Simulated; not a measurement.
# TiCl2: magnetic order and moments, part 2 of 3

This session on TiCl2 sets out to test the held total moment.

DFT PBEsol, scalar-relativistic, plane waves, PAW.

### Step 6. Held total moment: 2 μB

Input file input.yaml:

```yaml
crystal:
  lattice:
    - [5.9407393171, 0.0, 0.0]
    - [0.0, 5.9407393171, 0.0]
    - [0.0, 0.0, 3.5155749915]
  atoms:
    - { symbol: Ti, position: [0.0, 0.0, 0.0] }
    - { symbol: Ti, position: [0.5, 0.5, 0.5] }
    - { symbol: Cl, position: [0.2939519417, 0.2939519417, 0.0] }
    - { symbol: Cl, position: [0.7060480583, 0.7060480583, 0.0] }
    - { symbol: Cl, position: [0.7939519417, 0.2060480583, 0.5] }
    - { symbol: Cl, position: [0.2060480583, 0.7939519417, 0.5] }
basis:
  ecutwfc: 420
kpoints:
  mp_grid: { grid: [6, 6, 10] }
hamiltonian:
  xc: pbesol
scf:
  occupations: { method: gaussian, width: 0.1 }
  lower_state_search: "off"
output:
  forces: true
  stress: true
  eigenvalues: true
magnetization:
  spin_polarized: true
  initial_magnetization: 2.0
  spin_locking: { lock_magnetization: hard }
```

Run with:

```sh
> dft run input.yaml --threads 1 --pin off --max-ram 2560MiB --backend cpu --events-out ev --progress --plain --runs-dir out
```

What it wrote:

```text
Warning: output.stress: scf.convergence.dr2_threshold = 1e-7 eV (the SCF's general default) is looser than the 6e-10 eV advised for a printed stress (1e-10 eV for each atom of the cell: 6). What an SCF threshold leaves in a stress goes as its square root, and in the free energy as the threshold itself, and one threshold admits the most on a small cell: of the crystals measured, under no hybrid functional and no lock of the moments, on runs that ended without the residual-converged pass, on stresses that held no estimate of that error, the worst erred by over 100 MPa in a component at 1e-7 eV an atom and by under 5 at 1e-10. Set scf.convergence.dr2_threshold to 6e-10 eV or tighter. The threshold is an SCF's pass mark: one that does not reach it within its budget of iterations ends unconverged, or closes short of it on a stop that the run arms, and scf.convergence.dr2_threshold's page says what that costs each kind of run
Warning: RAYON_NUM_THREADS=1 ignored (pool sized by the plan → 1); use --threads N
Engine: dft, aarch64-unknown-linux-gnu
Pseudopotentials: kind: paw
Pseudopotential: Ti, paw, valence charge 12, recommended cutoff 420 eV (normal), Ti.paw
Pseudopotential: Cl, paw, valence charge 7, recommended cutoff 420 eV (normal), Cl.paw
Functional definition: PBEsol
  exchange = pbesol_x
  correlation = pbesol_c
Crystal: 6 atoms, lattice volume = 124.073 Å³
Basis set: ecut = 420 eV, 2411 PW (Γ), exchange–correlation on 80×80×48 points (8 copies of the dense FFT grid, shifted against one another)
Bands: 33, of which v1, the nominal top of the filled ones, is band 26 counted from 1 (25 counted from 0)
Symmetry: 16 space group operations
Space group: P42/mnm (ITA 136), of the structure as read, at distance tolerance 5.0e-5 Å
Magnetic group: BNS 136.495 (UNI 1155), of the structure as read, at distance tolerance 5.0e-5 Å
k-points: 60 of 360
Non-local potential: Ti, projectors of the file, l = 0: 3, l = 1: 2, l = 2: 3, l = 3: 1
Non-local potential: Cl, projectors of the file, l = 0: 2, l = 1: 2, l = 2: 2
PAW form: soft (Blöchl's): semilocal exchange-correlation on the pseudo side does not see the compensation charge
PAW frozen core: Ti, regenerated for the run's functional, and the local potential with it (the file was generated under x = pbe(κ = 0.804, μ = 0.2195149727645171), c = pbe(β = 0.06672455060314922))
PAW frozen core: Cl, regenerated for the run's functional, and the local potential with it (the file was generated under x = pbe(κ = 0.804, μ = 0.2195149727645171), c = pbe(β = 0.06672455060314922))
PAW one-centre angular grid: Ti, 590 points (default); XC on 64 Gauss nodes
PAW one-centre angular grid: Cl, 110 points (default); XC on 64 Gauss nodes
Initial density: superposition of atomic densities (chi_scale 0.1, normalization cell, long waves kept (reshape's long-wave potential 0.00 eV rms))
Starting moments: Σ|m| = 2 μB on 6 of 6 sites
Initial wavefunctions: pseudopotential atomic-orbital guess
Functional: x = pbesol(κ = 0.804, μ = 0.12345679012345678), c = pbesol(β = 0.046)
SCF iter   1: F=—  HF=-9206.162991 eV  |F-HF|=—  |Δ(HF+E_count)|=         —  Δρ=9.60e-2 (↑9.60e-2 ↓6.39e-2)  dr2=5.51e1  dr2_m=3.50e-1  M=2.000 μB ∫|m|=2.001 μB  β_m=0.30  ethr=3.10e-3  ⟨swp⟩=6.5  Hψ=17074  notcnv=0
preconditioner: auto → Kerker (q_TF=auto, 2.360 Å⁻¹)  [metal: Δε(μ)=0.005 eV  Ē_g=5.967 eV  σ=0.100 eV  W_gap=0.03  n_scr=30 (ndim 8)  ℏωp=20.0 eV  f_vac=0.004  D(μ)=9.68/eV (n_scr^D=104)]
spin=Collinear: Kerker preconditioning applied to the charge; magnetization (m = ρ↑ − ρ↓) channel mixes plain (no charge-response kernel on spin).
SCF iter   2: F=—  HF=-9199.448417 eV  |F-HF|=—  |Δ(HF+E_count)|=    6.71e0  Δρ=2.63e-2 (↑2.63e-2 ↓1.38e-2)  dr2=2.28e0  dr2_m=2.25e-1  M=2.000 μB ∫|m|=2.000 μB  β_m=0.32  ethr=3.10e-3  ⟨swp⟩=3.0  Hψ=9695  notcnv=0  defer=93
SCF iter   3: F=—  HF=-9199.216229 eV  |F-HF|=—  |Δ(HF+E_count)|=   2.32e-1  Δρ=1.65e-2 (↑1.65e-2 ↓1.11e-2)  dr2=9.73e-1  dr2_m=1.05e-1  M=2.000 μB ∫|m|=2.002 μB  β_m=0.61  ethr=3.10e-3  ⟨swp⟩=2.2  Hψ=5550  notcnv=0  defer=91
SCF iter   4: F=—  HF=-9199.075434 eV  |F-HF|=—  |Δ(HF+E_count)|=   1.41e-1  Δρ=4.58e-3 (↑4.58e-3 ↓3.26e-3)  dr2=1.01e-1  dr2_m=2.28e-3  M=2.000 μB ∫|m|=2.060 μB  β_m=0.80  ethr=1.87e-3  ⟨swp⟩=3.5  Hψ=7961  notcnv=0  defer=95
SCF iter   5: F=—  HF=-9199.065897 eV  |F-HF|=—  |Δ(HF+E_count)|=   9.54e-3  Δρ=1.23e-3 (↑1.23e-3 ↓1.06e-3)  dr2=1.37e-2  dr2_m=2.62e-4  M=2.000 μB ∫|m|=2.073 μB  β_m=0.90  ethr=1.94e-4  ⟨swp⟩=2.8  Hψ=7520  notcnv=0  defer=111
SCF iter   6: F=—  HF=-9199.069976 eV  |F-HF|=—  |Δ(HF+E_count)|=   4.08e-3  Δρ=7.40e-4 (↑7.40e-4 ↓7.08e-4)  dr2=3.93e-3  dr2_m=2.33e-5  M=2.000 μB ∫|m|=2.076 μB  β_m=0.95  ethr=2.64e-5  ⟨swp⟩=2.1  Hψ=5598  notcnv=0  defer=111
SCF iter   7: F=—  HF=-9199.070623 eV  |F-HF|=—  |Δ(HF+E_count)|=   6.47e-4  Δρ=3.88e-4 (↑2.86e-4 ↓3.88e-4)  dr2=8.29e-4  dr2_m=1.83e-5  M=2.000 μB ∫|m|=2.074 μB  β_m=0.98  ethr=7.56e-6  ⟨swp⟩=2.1  Hψ=5139  notcnv=0  defer=111
SCF iter   8: F=—  HF=-9199.070685 eV  |F-HF|=—  |Δ(HF+E_count)|=   6.17e-5  Δρ=1.95e-4 (↑1.95e-4 ↓1.38e-4)  dr2=7.78e-5  dr2_m=1.29e-5  M=2.000 μB ∫|m|=2.072 μB  β_m=0.98  ethr=1.59e-6  ⟨swp⟩=2.1  Hψ=5378  notcnv=0  defer=111
SCF iter   9: F=—  HF=-9199.070703 eV  |F-HF|=—  |Δ(HF+E_count)|=   1.78e-5  Δρ=2.72e-5 (↑2.72e-5 ↓2.38e-5)  dr2=1.15e-6  dr2_m=3.35e-7  M=2.000 μB ∫|m|=2.071 μB  β_m=0.99  ethr=1.50e-7  ⟨swp⟩=2.0  Hψ=6759  notcnv=0  defer=111
SCF iter  10: F=—  HF=-9199.070704 eV  |F-HF|=—  |Δ(HF+E_count)|=   1.39e-6  Δρ=1.44e-5 (↑1.44e-5 ↓6.90e-6)  dr2=4.22e-7  dr2_m=3.54e-8  M=2.000 μB ∫|m|=2.072 μB  β_m=0.94  ethr=2.21e-9  ⟨swp⟩=2.0  Hψ=7082  notcnv=0  defer=111
SCF iter  11: F=-9199.070704 eV  HF=-9199.070704 eV  |F-HF|=5.03e-9  |Δ(HF+E_count)|=   4.42e-8  Δρ=1.81e-6 (↑1.81e-6 ↓1.30e-6)  dr2=8.35e-9  dr2_m=6.75e-10  M=2.000 μB ∫|m|=2.072 μB  ethr=1.92e-10  ⟨swp⟩=6.8  Hψ=17373  notcnv=0
SCF 1 converged in 11 iterations: F = -9199.070704 eV  dr2 = 8.35e-9
SCF converged after 11 iterations
Stability checked in part: among states of this total moment the steps that led to this state did not find it unstable. No probe was made; neither looks for a lower state of another moment (fixed_total_moment; see scf.lower_state_search)
Magnetization: 2.0000 μB (27.0000 up, 25.0000 down)
Absolute magnetization: 2.0711 μB (∫|ρ↑−ρ↓|, with the PAW one-centre terms)
Spin contamination: 0.0182 ħ² per cell (⟨S²⟩ above its minimum at these occupations)
Per-site moments (μB) at R_I (Å): [(0.7323380006122838, 1.0176760243609753), (0.7323380006122838, 1.0176760243609753), (0.0019485547634000484, 1.0176760243609753), (0.0019485547634000373, 1.0176760243609753), (0.0019485547634000382, 1.0176760243609753), (0.0019485547634000573, 1.0176760243609753)]
Free energy (F): -9199.070704 eV
Harris-Foulkes:  -9199.070704 eV  (|F-HF|=5.03e-9)
Internal energy: -9199.037542 eV  (E = F + TS)
E sigma→0 (E₀):  -9199.054123 eV
Entropy (-TS):   -0.033162 eV (-5.527 meV/atom)
Fermi energy:    8.445482 (↑ 8.341814, ↓ 8.549149) eV
--- Per-component energies (eV) ---
  E_band       = -480.169652
  E_kinetic    = 1190.015548
  E_local      = -3316.002162  (includes V_loc(G=0)·N_el)
  E_nonlocal   = 140.330566
  E_hartree    = 1283.364324
  E_xc         = -616.116066
  E_vxc        = -727.228537  (∫ρ·V_xc dr)
  E_paw        = -4615.144951  (= ΣΔE_a)
  E_vpaw       = -334.017365  (= ΣTr[D̂ρ^β])
  E_aug_tail   = 0.000588  (compensation charges beyond the density's cutoff)
  E_ewald      = -3266.077885
  E_core_change = 0.592497  (= ΣΔE_core)
  E_smearing   = -0.033162  (= −TS)
  E_closure    = 0.000000  (closes the sum)
  Σ components = -9199.070704   (vs F -9199.070704, Δ=0.00e0)
--- Forces (eV/Å), atoms counted from 1 ---
  atom   1  Ti     0.00000000    -0.00000000     0.00000000
  atom   2  Ti     0.00000000     0.00000000     0.00000000
  atom   3  Cl    -0.03588602    -0.03588602     0.00000000
  atom   4  Cl     0.03588602     0.03588602     0.00000000
  atom   5  Cl    -0.03588602     0.03588602     0.00000000
  atom   6  Cl     0.03588602    -0.03588602     0.00000000
  max |Σ_I F_I| component: 1.39e-17 eV/Å
--- Stress (GPa, compression-positive) ---
       -1.422000       0.000000       0.000000
        0.000000      -1.422000       0.000000
        0.000000       0.000000      -5.015968
  P = ⅓ Tr σ = -2.6200 GPa (-26.200 kbar)
--- Band table (eV; the first three rows and the last of 120) ---
  k-point 0 ↑: bands = ["-49.3843", "-49.3837", "-25.9312", "-25.9312", "-25.7657", "-25.7657", "-25.7094", "-25.7073", "-9.7224", "-8.8363", "-8.8363", "-8.7721", "-0.0084", "1.3525", "1.6691", "2.0232", "2.0232", "2.8312", "2.8312", "3.1194", "4.1612", "4.1612", "4.2120", "4.6053", "7.3255", "7.4805", "7.9905", "8.0887", "8.0887", "9.1265", "9.4412", "10.2570", "10.2570"]
  k-point 1 ↑: bands = ["-49.3839", "-49.3833", "-25.9306", "-25.9306", "-25.7642", "-25.7642", "-25.7168", "-25.7148", "-9.6691", "-8.8292", "-8.8292", "-8.7566", "0.0776", "1.4313", "1.6961", "1.9778", "1.9778", "2.8151", "2.8151", "2.8592", "3.8821", "4.0713", "4.0713", "4.5582", "7.5192", "7.6305", "7.9634", "8.0937", "8.0937", "9.2161", "9.3918", "10.1571", "10.1571"]
  k-point 2 ↑: bands = ["-49.3827", "-49.3822", "-25.9291", "-25.9291", "-25.7603", "-25.7603", "-25.7359", "-25.7343", "-9.5196", "-8.8108", "-8.8108", "-8.7229", "0.3209", "1.6633", "1.7537", "1.8771", "1.8771", "2.2929", "2.7632", "2.7632", "3.1451", "3.8237", "3.8237", "4.3952", "7.9211", "7.9335", "7.9907", "8.1495", "8.1495", "9.2434", "9.4209", "10.0679", "10.0679"]
  k-point 59 ↓: bands = ["-48.6182", "-48.6182", "-25.2056", "-25.2056", "-25.0130", "-25.0130", "-24.9585", "-24.9585", "-8.8042", "-8.8042", "-8.7836", "-8.7836", "0.7509", "0.7509", "1.2947", "1.2947", "2.4364", "2.4364", "2.4483", "2.4483", "3.6690", "3.6690", "3.9851", "3.9851", "8.7925", "8.7925", "9.0551", "9.0551", "9.8177", "9.8177", "10.3369", "10.3369", "10.8534"]
```

Run time: 32 s. Hardware: 1 thread of Arm Neoverse V2, shared host; peak memory 0.59 GiB.

This run gives -1533.1757 eV/atom at zero smearing, pressure -2.62 GPa, largest force 0.051 eV/Å and no gap on the mesh. Site moments in spheres: Ti +0.73 (×2) μB; cell moment 2.00 μB.

### Step 7. Held total moment set to 2.5 μB

input.yaml: that of step 6 with these lines changed.

```diff
@@ -27,3 +27,3 @@
   spin_polarized: true
-  initial_magnetization: 2.0
+  initial_magnetization: 2.5
   spin_locking: { lock_magnetization: hard }
```

Run with:

```sh
> dft run input.yaml --threads 1 --pin off --max-ram 2560MiB --backend cpu --events-out ev --progress --plain --runs-dir out
```

What it wrote:

```text
Warning: output.stress: scf.convergence.dr2_threshold = 1e-7 eV (the SCF's general default) is looser than the 6e-10 eV advised for a printed stress (1e-10 eV for each atom of the cell: 6). What an SCF threshold leaves in a stress goes as its square root, and in the free energy as the threshold itself, and one threshold admits the most on a small cell: of the crystals measured, under no hybrid functional and no lock of the moments, on runs that ended without the residual-converged pass, on stresses that held no estimate of that error, the worst erred by over 100 MPa in a component at 1e-7 eV an atom and by under 5 at 1e-10. Set scf.convergence.dr2_threshold to 6e-10 eV or tighter. The threshold is an SCF's pass mark: one that does not reach it within its budget of iterations ends unconverged, or closes short of it on a stop that the run arms, and scf.convergence.dr2_threshold's page says what that costs each kind of run
Warning: RAYON_NUM_THREADS=1 ignored (pool sized by the plan → 1); use --threads N
[... 7 set-up lines as earlier in the session ...]
Crystal: 6 atoms, lattice volume = 124.073 Å³
Basis set: ecut = 420 eV, 2411 PW (Γ), exchange–correlation on 80×80×48 points (8 copies of the dense FFT grid, shifted against one another)
Bands: 34, of which v1, the nominal top of the filled ones, is band 26 counted from 1 (25 counted from 0)
[... 2 set-up lines as earlier in the session ...]
Magnetic group: BNS 136.495 (UNI 1155), of the structure as read, at distance tolerance 5.0e-5 Å
k-points: 60 of 360
[... 8 set-up lines as earlier in the session ...]
Starting moments: Σ|m| = 2.5 μB on 6 of 6 sites
[... 2 set-up lines as earlier in the session ...]
SCF iter   1: F=—  HF=-9206.123641 eV  |F-HF|=—  |Δ(HF+E_count)|=         —  Δρ=1.01e-1 (↑1.01e-1 ↓6.04e-2)  dr2=5.57e1  dr2_m=5.48e-1  M=2.500 μB ∫|m|=2.501 μB  β_m=0.30  ethr=3.10e-3  ⟨swp⟩=6.5  Hψ=17357  notcnv=0
preconditioner: auto → Kerker (q_TF=auto, 2.360 Å⁻¹)  [metal: Δε(μ)=0.003 eV  Ē_g=6.142 eV  σ=0.100 eV  W_gap=0.02  n_scr=30 (ndim 8)  ℏωp=20.0 eV  f_vac=0.004  D(μ)=9.30/eV (n_scr^D=96)]
spin=Collinear: Kerker preconditioning applied to the charge; magnetization (m = ρ↑ − ρ↓) channel mixes plain (no charge-response kernel on spin).
SCF iter   2: F=—  HF=-9199.417219 eV  |F-HF|=—  |Δ(HF+E_count)|=    6.71e0  Δρ=2.94e-2 (↑2.94e-2 ↓1.49e-2)  dr2=2.30e0  dr2_m=3.40e-1  M=2.500 μB ∫|m|=2.500 μB  β_m=0.32  ethr=3.10e-3  ⟨swp⟩=3.0  Hψ=9860  notcnv=0  defer=175
SCF iter   3: F=—  HF=-9199.234309 eV  |F-HF|=—  |Δ(HF+E_count)|=   1.83e-1  Δρ=1.84e-2 (↑1.84e-2 ↓1.21e-2)  dr2=9.85e-1  dr2_m=1.54e-1  M=2.500 μB ∫|m|=2.502 μB  β_m=0.61  ethr=3.10e-3  ⟨swp⟩=2.3  Hψ=5753  notcnv=0  defer=149
SCF iter   4: F=—  HF=-9199.129316 eV  |F-HF|=—  |Δ(HF+E_count)|=   1.05e-1  Δρ=4.71e-3 (↑4.71e-3 ↓3.25e-3)  dr2=1.01e-1  dr2_m=3.27e-3  M=2.500 μB ∫|m|=2.567 μB  β_m=0.80  ethr=1.89e-3  ⟨swp⟩=3.5  Hψ=8081  notcnv=0  defer=175
SCF iter   5: F=—  HF=-9199.121869 eV  |F-HF|=—  |Δ(HF+E_count)|=   7.45e-3  Δρ=1.20e-3 (↑1.20e-3 ↓1.16e-3)  dr2=1.38e-2  dr2_m=4.18e-4  M=2.500 μB ∫|m|=2.582 μB  β_m=0.90  ethr=1.93e-4  ⟨swp⟩=2.9  Hψ=7933  notcnv=0  defer=181
SCF iter   6: F=—  HF=-9199.126293 eV  |F-HF|=—  |Δ(HF+E_count)|=   4.42e-3  Δρ=7.47e-4 (↑7.47e-4 ↓6.99e-4)  dr2=3.73e-3  dr2_m=4.89e-5  M=2.500 μB ∫|m|=2.585 μB  β_m=0.95  ethr=2.66e-5  ⟨swp⟩=2.1  Hψ=5607  notcnv=0  defer=181
SCF iter   7: F=—  HF=-9199.127067 eV  |F-HF|=—  |Δ(HF+E_count)|=   7.73e-4  Δρ=4.09e-4 (↑2.94e-4 ↓4.09e-4)  dr2=8.44e-4  dr2_m=2.07e-5  M=2.500 μB ∫|m|=2.583 μB  β_m=0.98  ethr=7.17e-6  ⟨swp⟩=2.2  Hψ=5248  notcnv=0  defer=181
SCF iter   8: F=—  HF=-9199.127108 eV  |F-HF|=—  |Δ(HF+E_count)|=   4.12e-5  Δρ=1.59e-4 (↑1.27e-4 ↓1.59e-4)  dr2=9.89e-5  dr2_m=7.66e-6  M=2.500 μB ∫|m|=2.582 μB  β_m=0.99  ethr=1.62e-6  ⟨swp⟩=2.2  Hψ=5518  notcnv=0  defer=181
SCF iter   9: F=—  HF=-9199.127114 eV  |F-HF|=—  |Δ(HF+E_count)|=   6.21e-6  Δρ=3.81e-5 (↑3.81e-5 ↓1.98e-5)  dr2=1.63e-6  dr2_m=7.01e-7  M=2.500 μB ∫|m|=2.581 μB  β_m=0.99  ethr=1.90e-7  ⟨swp⟩=2.5  Hψ=6638  notcnv=0  defer=181
SCF iter  10: F=—  HF=-9199.127116 eV  |F-HF|=—  |Δ(HF+E_count)|=   1.59e-6  Δρ=1.45e-5 (↑1.45e-5 ↓9.77e-6)  dr2=4.42e-7  dr2_m=9.54e-8  M=2.500 μB ∫|m|=2.581 μB  β_m=1.00  ethr=3.13e-9  ⟨swp⟩=2.0  Hψ=6821  notcnv=0  defer=181
iter 11 did not close the SCF: its close was put off for a magnetic moment that had not settled (scf_convergence_deferred on its scf_iter line)
SCF iter  11: F=-9199.127116 eV  HF=-9199.127116 eV  |F-HF|=5.90e-9  |Δ(HF+E_count)|=   1.52e-7  Δρ=4.65e-6 (↑4.65e-6 ↓2.14e-6)  dr2=1.68e-8  dr2_m=8.09e-9  M=2.500 μB ∫|m|=2.581 μB  β_m=1.00  ethr=1.92e-10  ⟨swp⟩=7.6  Hψ=18165  notcnv=0
SCF iter  12: F=-9199.127116 eV  HF=-9199.127116 eV  |F-HF|=7.29e-10  |Δ(HF+E_count)|=   1.62e-8  Δρ=1.25e-6 (↑1.25e-6 ↓4.45e-7)  dr2=2.54e-9  dr2_m=3.64e-10  M=2.500 μB ∫|m|=2.581 μB  ethr=3.22e-11  ⟨swp⟩=1.4  Hψ=11687  notcnv=0
SCF 1 converged in 12 iterations: F = -9199.127116 eV  dr2 = 2.54e-9
SCF converged after 12 iterations
Stability checked in part: among states of this total moment the steps that led to this state did not find it unstable. No probe was made; neither looks for a lower state of another moment (fixed_total_moment; see scf.lower_state_search)
Magnetization: 2.5000 μB (27.2500 up, 24.7500 down)
Absolute magnetization: 2.5807 μB (∫|ρ↑−ρ↓|, with the PAW one-centre terms)
Spin contamination: 0.0108 ħ² per cell (⟨S²⟩ above its minimum at these occupations)
Per-site moments (μB) at R_I (Å): [(0.9093288860025014, 1.0176760243609753), (0.909328886002502, 1.0176760243609753), (0.003093435190222116, 1.0176760243609753), (0.0030934351902220623, 1.0176760243609753), (0.003093435190222173, 1.0176760243609753), (0.0030934351902220532, 1.0176760243609753)]
Free energy (F): -9199.127116 eV
Harris-Foulkes:  -9199.127116 eV  (|F-HF|=7.29e-10)
Internal energy: -9199.094361 eV  (E = F + TS)
E sigma→0 (E₀):  -9199.110738 eV
Entropy (-TS):   -0.032755 eV (-5.459 meV/atom)
Fermi energy:    8.466797 (↑ 8.347690, ↓ 8.585904) eV
--- Per-component energies (eV) ---
  E_band       = -479.133618
  E_kinetic    = 1190.626758
  E_local      = -3317.821258  (includes V_loc(G=0)·N_el)
  E_nonlocal   = 140.741353
  E_hartree    = 1284.622837
  E_xc         = -616.319890
  E_vxc        = -727.487174  (∫ρ·V_xc dr)
  E_paw        = -4615.459362  (= ΣΔE_a)
  E_vpaw       = -334.441437  (= ΣTr[D̂ρ^β])
  E_aug_tail   = 0.000588  (compensation charges beyond the density's cutoff)
  E_ewald      = -3266.077885
  E_core_change = 0.592497  (= ΣΔE_core)
  E_smearing   = -0.032755  (= −TS)
  E_closure    = 0.000000  (closes the sum)
  Σ components = -9199.127116   (vs F -9199.127116, Δ=0.00e0)
--- Forces (eV/Å), atoms counted from 1 ---
  atom   1  Ti     0.00000000    -0.00000000     0.00000000
  atom   2  Ti     0.00000000    -0.00000000     0.00000000
  atom   3  Cl    -0.02504801    -0.02504801     0.00000000
  atom   4  Cl     0.02504801     0.02504801     0.00000000
  atom   5  Cl    -0.02504801     0.02504801     0.00000000
  atom   6  Cl     0.02504801    -0.02504801     0.00000000
  max |Σ_I F_I| component: 1.39e-17 eV/Å
--- Stress (GPa, compression-positive) ---
       -0.971889       0.000000       0.000000
        0.000000      -0.971889       0.000000
        0.000000       0.000000      -4.177913
  P = ⅓ Tr σ = -2.0406 GPa (-20.406 kbar)
--- Band table (eV; the first three rows and the last of 120) ---
  k-point 0 ↑: bands = ["-49.4177", "-49.4171", "-25.9725", "-25.9725", "-25.8143", "-25.8143", "-25.7303", "-25.7282", "-9.7199", "-8.8308", "-8.8308", "-8.7662", "-0.0200", "1.3436", "1.6640", "2.0197", "2.0197", "2.8286", "2.8286", "3.1204", "4.1656", "4.1656", "4.2162", "4.6094", "7.2802", "7.4419", "7.9004", "8.0466", "8.0466", "9.1160", "9.3509", "10.2397", "10.2397", "10.7457"]
  k-point 1 ↑: bands = ["-49.4172", "-49.4167", "-25.9719", "-25.9719", "-25.8128", "-25.8128", "-25.7377", "-25.7357", "-9.6664", "-8.8238", "-8.8238", "-8.7506", "0.0663", "1.4227", "1.6912", "1.9741", "1.9741", "2.8125", "2.8125", "2.8587", "3.8843", "4.0747", "4.0747", "4.5628", "7.4752", "7.5922", "7.8730", "8.0527", "8.0527", "9.2050", "9.3017", "10.1385", "10.1385", "10.9969"]
  k-point 2 ↑: bands = ["-49.4161", "-49.4156", "-25.9704", "-25.9704", "-25.8090", "-25.8090", "-25.7569", "-25.7552", "-9.5164", "-8.8053", "-8.8053", "-8.7168", "0.3102", "1.6553", "1.7494", "1.8730", "1.8730", "2.2899", "2.7608", "2.7608", "3.1440", "3.8250", "3.8250", "4.3999", "7.8303", "7.8920", "7.9522", "8.1105", "8.1105", "9.1540", "9.4072", "10.0486", "10.0486", "10.8022"]
  k-point 59 ↓: bands = ["-48.4668", "-48.4668", "-25.0623", "-25.0623", "-24.8408", "-24.8408", "-24.8290", "-24.8290", "-8.7932", "-8.7932", "-8.7732", "-8.7732", "0.7746", "0.7746", "1.3125", "1.3125", "2.4572", "2.4572", "2.4677", "2.4677", "3.6839", "3.6839", "3.9966", "3.9966", "8.9614", "8.9614", "9.1799", "9.1799", "9.9479", "9.9479", "10.4274", "10.4274", "10.9458", "10.9458"]
```

It took 37 s on 1 thread of Arm Neoverse V2, shared host; peak memory 0.6 GiB.

Result: -1533.1851 eV/atom at zero smearing, pressure -2.04 GPa, largest force 0.035 eV/Å and no gap on the mesh. Site moments in spheres: Ti +0.91 (×2) μB; cell moment 2.50 μB.

(Continued in part 3 of 3.)
